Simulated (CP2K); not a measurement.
# C2H6OSn (SMILES C1[CH2][SnH2][O]1) in CP2K

Aim: energy and forces of C2H6OSn.

The calculation is run with CP2K 2026.2.

## 1. The structure to begin with

The species is C2H6OSn (10 atoms), meant as a singlet with charge 0. As SMILES, `C1[CH2][SnH2][O]1`. At this shape the atoms don't form one bonded unit as the SMILES string has it.

## 2. The job

Input file job.inp:

```
&GLOBAL
 PROJECT job
 RUN_TYPE ENERGY_FORCE
 PRINT_LEVEL MEDIUM
&END GLOBAL

&FORCE_EVAL
 METHOD QS
 &DFT
  # Quickstep
  &QS
   METHOD AM1
   EPS_DEFAULT 1.0E-10
   &SE
    &COULOMB
     CUTOFF [angstrom] 50
     RC_RANGE [angstrom] 0
    &END COULOMB
    &EXCHANGE
     CUTOFF [angstrom] 50
     RC_RANGE [angstrom] 0
    &END EXCHANGE
   &END SE
  &END QS
  &POISSON
   PERIODIC NONE
   POISSON_SOLVER ANALYTIC
  &END POISSON
  &SCF
   SCF_GUESS ATOMIC
   EPS_SCF 1.0E-06
   MAX_SCF 95
   ADDED_MOS 4
   &DIAGONALIZATION
    ALGORITHM STANDARD
   &END DIAGONALIZATION
   &MIXING
    METHOD DIRECT_P_MIXING
    ALPHA 0.4
   &END MIXING
  &END SCF
  &PRINT
   &MOMENTS
    PERIODIC F
    REFERENCE COM
    MAX_MOMENT 1
   &END MOMENTS
   &MO ON
    ENERGIES T
    OCCUPATION_NUMBERS T
    NDIGITS 6
    &EACH
     QS_SCF 0
    &END EACH
    ADD_LAST NUMERIC
   &END MO
   &HIRSHFELD OFF
   &END HIRSHFELD
  &END PRINT
 &END DFT
 &SUBSYS
  # vacuum box
  &CELL
   ABC 20.7 17.1 19.6
   PERIODIC NONE
  &END CELL
  &COORD
   C     -1.557871     1.377554    -0.938476
   C     -1.112557    -1.460909    -0.597626
   Sn     2.393848    -0.482353     1.398171
   O      0.503782     2.658259     0.168375
   H     -1.672464     1.884284    -2.936578
   H     -3.303374     1.977145    -0.013436
   H     -2.527887    -2.404903     0.553255
   H     -0.824676    -2.481551    -2.356923
   H      2.738723    -0.441383     4.629092
   H      5.362476    -0.626161     0.094146
  &END COORD
  &TOPOLOGY
   &CENTER_COORDINATES
   &END CENTER_COORDINATES
  &END TOPOLOGY
 &END SUBSYS
 # extra output
 &PRINT
  &FORCES ON
  &END FORCES
 &END PRINT
&END FORCE_EVAL
```

The run is started by

```bash
OMP_NUM_THREADS=1 cp2k.psmp -i job.inp > job.out 2>&1
```

Log:

```text
CP2K| version string:                                       CP2K version 2026.2
 CP2K| Input file name                                                   job.inp

 GLOBAL| Basis set file name                                           BASIS_SET
 GLOBAL| Potential file name                                           POTENTIAL
 GLOBAL| Coordinate file name                                      __STD_INPUT__
 GLOBAL| Method name                                                        CP2K
 GLOBAL| Project name                                                        job
 GLOBAL| Run type                                                   ENERGY_FORCE
 GLOBAL| FFT library                                                       FFTW3
 GLOBAL| Diagonalization library                                       ScaLAPACK
 GLOBAL| Global print level                                               MEDIUM
 GLOBAL| Total number of message passing processes                             1
 GLOBAL| Number of threads for this process                                    1
 GLOBAL| CPU model name                          AMD EPYC 9R45 96-Core Processor

[... 10 lines left out ...]
 GENERATE| WARNING:: No connections detected for Hydrogen - Atom Nr:         9 !
 GENERATE| WARNING:: No connections detected for Hydrogen - Atom Nr:        10 !
[... 143 lines left out ...]
  Step     Update method      Time    Convergence         Total energy    Change
[... 80 lines left out ...]
  Leaving inner SCF loop after reaching    95 steps.

  Core-core repulsion energy [eV]:                            846.55425889205969
  Core Hamiltonian energy [eV]:                             -1065.65197929400392
  Two-electron integral energy [eV]:                         -958.67724732109571
  Electronic energy [eV]:                                   -1544.99060295455160

  Total energy [eV]:                                         -698.43634406249191

  Atomic reference energy [eV]:                               740.88915521090132
  Heat of formation [kcal/mol]:                               978.98515965127990

 *******************************************************************************
 *   ___                                                                       *
 *  /   \                                                                      *
 * [ABORT]                                                                     *
 *  \___/     SCF run NOT converged. To continue the calculation regardless,   *
 *    |             please set the keyword IGNORE_CONVERGENCE_FAILURE.         *
 *  O/|                                                                        *
 * /| |                                                                        *
 * / \                                                            qs_scf.F:702 *
 *******************************************************************************

 ===== Routine Calling Stack =====

            4 scf_env_do_scf
            3 qs_energies
            2 qs_forces
            1 CP2K
```

It took 0.9 s on 1 thread of AMD EPYC 9R45 (Zen 5), shared host; peak memory 0.18 GiB.

## 3. What went wrong

No converged result was reached.

The log says `\___/     SCF run NOT converged. To continue the calculation regardless,`. The fault: numbers in bohr are read as ångström, which stretches the molecule by 1.89.
